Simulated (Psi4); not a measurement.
# CH6ClSi2 (SMILES C[Si]([SiH3])Cl): UMP2/jun-cc-pVTZ (density fitting, density fitting for correlation, sweep point 8)

What is the vertical ionisation energy of CH6ClSi2 at UMP2/jun-cc-pVTZ (density fitting, density fitting for correlation, sweep point 8)? The job is set up through a Python script.

The calculation is run with Psi4 1.11.

### 1 Starting point

CH6ClSi2: 10 atoms, total charge 0, spin state doublet. As SMILES, `C[Si]([SiH3])Cl`. The shape is that of a PBE0-D4/def2-TZVP optimisation.

Bond lengths: C1–Si2 1.872 Å, Si2–Si3 2.338 Å, Si2–Cl4 2.073 Å, C1–H5 1.093 Å, C1–H6 1.094 Å, C1–H7 1.092 Å, Si3–H8 1.485 Å, Si3–H9 1.490 Å, Si3–H10 1.489 Å. Some angles: C1–Si2–Si3 115.2°, C1–Si2–Cl4 108.2°, Si3–Si2–Cl4 108.6°, Si2–C1–H5 110.0°, Si2–C1–H6 110.4°, Si2–C1–H7 110.6°, Si2–Si3–H8 109.0°, Si2–Si3–H9 112.4°, Si2–Si3–H10 108.4°, H5–C1–H6 108.7°.

### 2 The energy at UMP2/jun-cc-pVTZ (density fitting, density fitting for correlation, sweep point 8)

Contents of run.py:

```python
import psi4

psi4.set_memory(1600000000)
psi4.set_num_threads(1)
psi4.set_output_file('run.log', False)

geom = psi4.geometry("""
0 2
C     -0.817600     1.375900    -0.759000
Si    -0.393400    -0.447400    -0.745400
Si     1.253500    -1.073900     0.791400
Cl    -2.123100    -1.512600    -0.330000
H      0.078700     1.966200    -0.965000
H     -1.223500     1.680800     0.209700
H     -1.561600     1.592100    -1.528300
H      1.490500    -2.535600     0.676400
H      0.871400    -0.750900     2.195100
H      2.508200    -0.345800     0.457800
symmetry c1
""")

psi4.set_options({
    'basis': 'jun-cc-pVTZ',
    'reference': 'uhf',
    'puream': True,
    'scf_type': 'df',
    'num_frozen_docc': 16,
    'maxiter': 100,
})

E = psi4.energy("mp2", molecule=geom)
print(f'mp2 energy: {E:.10f} Eh')
```

Launch:

```bash
$ python run.py
```

run.log (excerpt; [...] marks lines left out):

```text
[...]
  Running in c1 symmetry.
[...]
  Nuclear repulsion =  257.389575034731365
[...]
  Multiplicity = 2
[...]
  Nalpha       = 29
  Nbeta        = 28
[...]
    Number of basis functions: 252
[...]
   @DF-UHF iter   1: -1078.68841434600927   -6.25401e-01   1.67136e-03 ADIIS/DIIS
[...]
   @DF-UHF iter  14: -1078.81391376687702   -3.75167e-11   4.85387e-09 DIIS
[...]
   @S^2 Observed:                7.587558641E-01
[...]
    Orbital Energies [Eh]
    ---------------------
    Alpha Occupied:
       1A   -104.824901     2A    -68.817332     3A    -68.781351
       4A    -11.226005     5A    -10.551112     6A     -8.018218
       7A     -8.016749     8A     -8.016216     9A     -6.163465
      10A     -6.130932    11A     -4.275321    12A     -4.266525
      13A     -4.265206    14A     -4.237433    15A     -4.236620
      16A     -4.236262    17A     -1.094439    18A     -0.963907
      19A     -0.748008    20A     -0.651014    21A     -0.580808
      22A     -0.578418    23A     -0.512497    24A     -0.498342
      25A     -0.489723    26A     -0.480982    27A     -0.475492
      28A     -0.411333    29A     -0.318229
    Alpha Virtual:
[...]
  @DF-UHF Final Energy: -1078.81391376687702
   => Energetics <=
    Nuclear Repulsion Energy =            257.3895750347313651
    One-Electron Energy =               -2005.1628559384816981
    Two-Electron Energy =                 668.9593671368731975
    Total Energy =                      -1078.8139137668770218
  UHF NO Occupations:
  HONO-2 :   27  A 1.9995970
  HONO-1 :   28  A 1.9965114
[...]
 Multipole Moments:
 ------------------------------------------------------------------------------------
     Multipole            Electronic (a.u.)      Nuclear  (a.u.)        Total (a.u.)
 ------------------------------------------------------------------------------------
 L = 1.  Multiply by 2.5417464519 to convert [e a0] to [Debye]
 Dipole X            :         -6.0836112            6.5122383            0.4286271
 Dipole Y            :         -5.6036982            6.2305692            0.6268710
 Dipole Z            :         -2.1452583            2.0819092           -0.0633491
 Magnitude           :                                                    0.7620378
[...]
```

On the terminal:

```text
mp2 energy: -1079.4092523595 Eh
```

Run time: 17 s. Hardware: 1 thread of AMD EPYC 7R43 (Zen 3), shared host; peak memory 0.7 GiB.

### 3 The singlet cation

Contents of job.py:

```python
import psi4

psi4.set_memory(1600000000)
psi4.set_num_threads(1)
psi4.set_output_file('ch6clsi2.out', False)

m = psi4.geometry("""
1 1
C     -0.817600     1.375900    -0.759000
Si    -0.393400    -0.447400    -0.745400
Si     1.253500    -1.073900     0.791400
Cl    -2.123100    -1.512600    -0.330000
H      0.078700     1.966200    -0.965000
H     -1.223500     1.680800     0.209700
H     -1.561600     1.592100    -1.528300
H      1.490500    -2.535600     0.676400
H      0.871400    -0.750900     2.195100
H      2.508200    -0.345800     0.457800
symmetry c1
""")

psi4.set_options({
    'basis': 'jun-cc-pVTZ',
    'puream': True,
    'scf_type': 'df',
    'num_frozen_docc': 16,
})

energy_value, wavefunction = psi4.energy("mp2", molecule=m, return_wfn=True)
print(f'mp2 energy: {energy_value:.10f} Eh')
for k, v in sorted(psi4.core.scalar_variables().items()):
    print(f'{k:45s} {v:18.10f}')
```

Launch:

```bash
$ python job.py
```

ch6clsi2.out (excerpt; [...] marks lines left out):

```text
[...]
  Running in c1 symmetry.
[...]
  Nuclear repulsion =  257.389575034731365
[...]
  Multiplicity = 1
[...]
  Nalpha       = 28
  Nbeta        = 28
[...]
    Number of basis functions: 252
[...]
   @DF-RHF iter   1: -1078.40334769398100   -3.40335e-01   1.68149e-03 ADIIS/DIIS
[...]
   @DF-RHF iter  12: -1078.53567519769263   -7.36691e-11   7.27887e-09 DIIS
[...]
    Orbital Energies [Eh]
    ---------------------
    Doubly Occupied:
       1A   -105.038864     2A    -69.090768     3A    -68.975294
       4A    -11.422652     5A    -10.762691     6A     -8.228885
       7A     -8.227830     8A     -8.227447     9A     -6.431482
      10A     -6.324140    11A     -4.536774    12A     -4.534816
      13A     -4.533869    14A     -4.430609    15A     -4.429382
      16A     -4.429330    17A     -1.295008    18A     -1.156004
      19A     -0.933844    20A     -0.835824    21A     -0.767370
      22A     -0.763742    23A     -0.708436    24A     -0.678761
      25A     -0.674140    26A     -0.658751    27A     -0.656474
      28A     -0.607774
[...]
  @DF-RHF Final Energy: -1078.53567519769263
   => Energetics <=
    Nuclear Repulsion Energy =            257.3895750347313651
    One-Electron Energy =               -1993.1285837906466440
    Two-Electron Energy =                 657.2033335582225391
    Total Energy =                      -1078.5356751976926262
[...]
 Multipole Moments:
 ------------------------------------------------------------------------------------
     Multipole            Electronic (a.u.)      Nuclear  (a.u.)        Total (a.u.)
 ------------------------------------------------------------------------------------
 L = 1.  Multiply by 2.5417464519 to convert [e a0] to [Debye]
 Dipole X            :         -5.5987546            6.5122383            0.9134837
 Dipole Y            :         -5.3231002            6.2305692            0.9074690
 Dipole Z            :         -2.7439640            2.0819092           -0.6620548
 Magnitude           :                                                    1.4478498
[...]
```

Standard output:

```text
mp2 energy: -1079.1246331021 Eh
CURRENT CORRELATION ENERGY                         -0.5889579044
CURRENT ENERGY                                  -1079.1246331021
CURRENT REFERENCE ENERGY                        -1078.5356751977
CUSTOM SCS-MP2 CORRELATION ENERGY                  -0.6005462821
CUSTOM SCS-MP2 TOTAL ENERGY                     -1079.1362214798
DD SOLVATION ENERGY                                 0.0000000000
HF KINETIC ENERGY                                1078.3244132798
HF POTENTIAL ENERGY                             -2156.8600884775
HF TOTAL ENERGY                                 -1078.5356751977
HF VIRIAL RATIO                                     2.0001959168
MP2 CORRELATION ENERGY                             -0.5889579044
MP2 DOUBLES ENERGY                                 -0.5889579044
MP2 OPPOSITE-SPIN CORRELATION ENERGY               -0.4664157469
MP2 SAME-SPIN CORRELATION ENERGY                   -0.1225421575
MP2 SINGLES ENERGY                                 -0.0000000000
MP2 TOTAL ENERGY                                -1079.1246331021
NUCLEAR REPULSION ENERGY                          257.3895750347
ONE-ELECTRON ENERGY                             -1993.1285837906
PCM POLARIZATION ENERGY                             0.0000000000
PE ENERGY                                           0.0000000000
SCF ITERATION ENERGY                            -1078.5356751977
SCF ITERATIONS                                     12.0000000000
SCF TOTAL ENERGY                                -1078.5356751977
SCS-MP2 CORRELATION ENERGY                         -0.6005462821
SCS-MP2 TOTAL ENERGY                            -1079.1362214798
TWO-ELECTRON ENERGY                               657.2033335582
```

Wall time 11 s (1 thread of AMD EPYC 7R43 (Zen 3), shared host); peak memory 0.7 GiB.

### 4 What came out

Level: UMP2/jun-cc-pVTZ (density fitting, density fitting for correlation, sweep point 8), 16 core orbitals frozen.

```
                                                                    quantity           value
                                              doublet CH6ClSi2: total energy  -1079.40925 Eh
doublet CH6ClSi2: HOMO energy (Hartree–Fock orbitals) (highest over α and β)        -8.66 eV
 doublet CH6ClSi2: LUMO energy (Hartree–Fock orbitals) (lowest over α and β)         0.73 eV
              doublet CH6ClSi2: correlation energy (16 core orbitals frozen)      -595.3 mEh
                         doublet CH6ClSi2: ⟨S²⟩ of the reference determinant           0.759
                                                singlet cation: total energy  -1079.12463 Eh
                         singlet cation: HOMO energy (Hartree–Fock orbitals)       -16.54 eV
                         singlet cation: LUMO energy (Hartree–Fock orbitals)        -6.43 eV
                       singlet cation: HOMO–LUMO gap (Hartree–Fock orbitals)        10.11 eV
                singlet cation: correlation energy (16 core orbitals frozen)      -589.0 mEh
                          vertical ionisation energy (to the singlet cation)        7.745 eV
```

What this shows: Removing an electron at fixed nuclei costs 7.74 eV (179 kcal/mol). Only the singlet of the ionised species was computed; a triplet could lie lower.
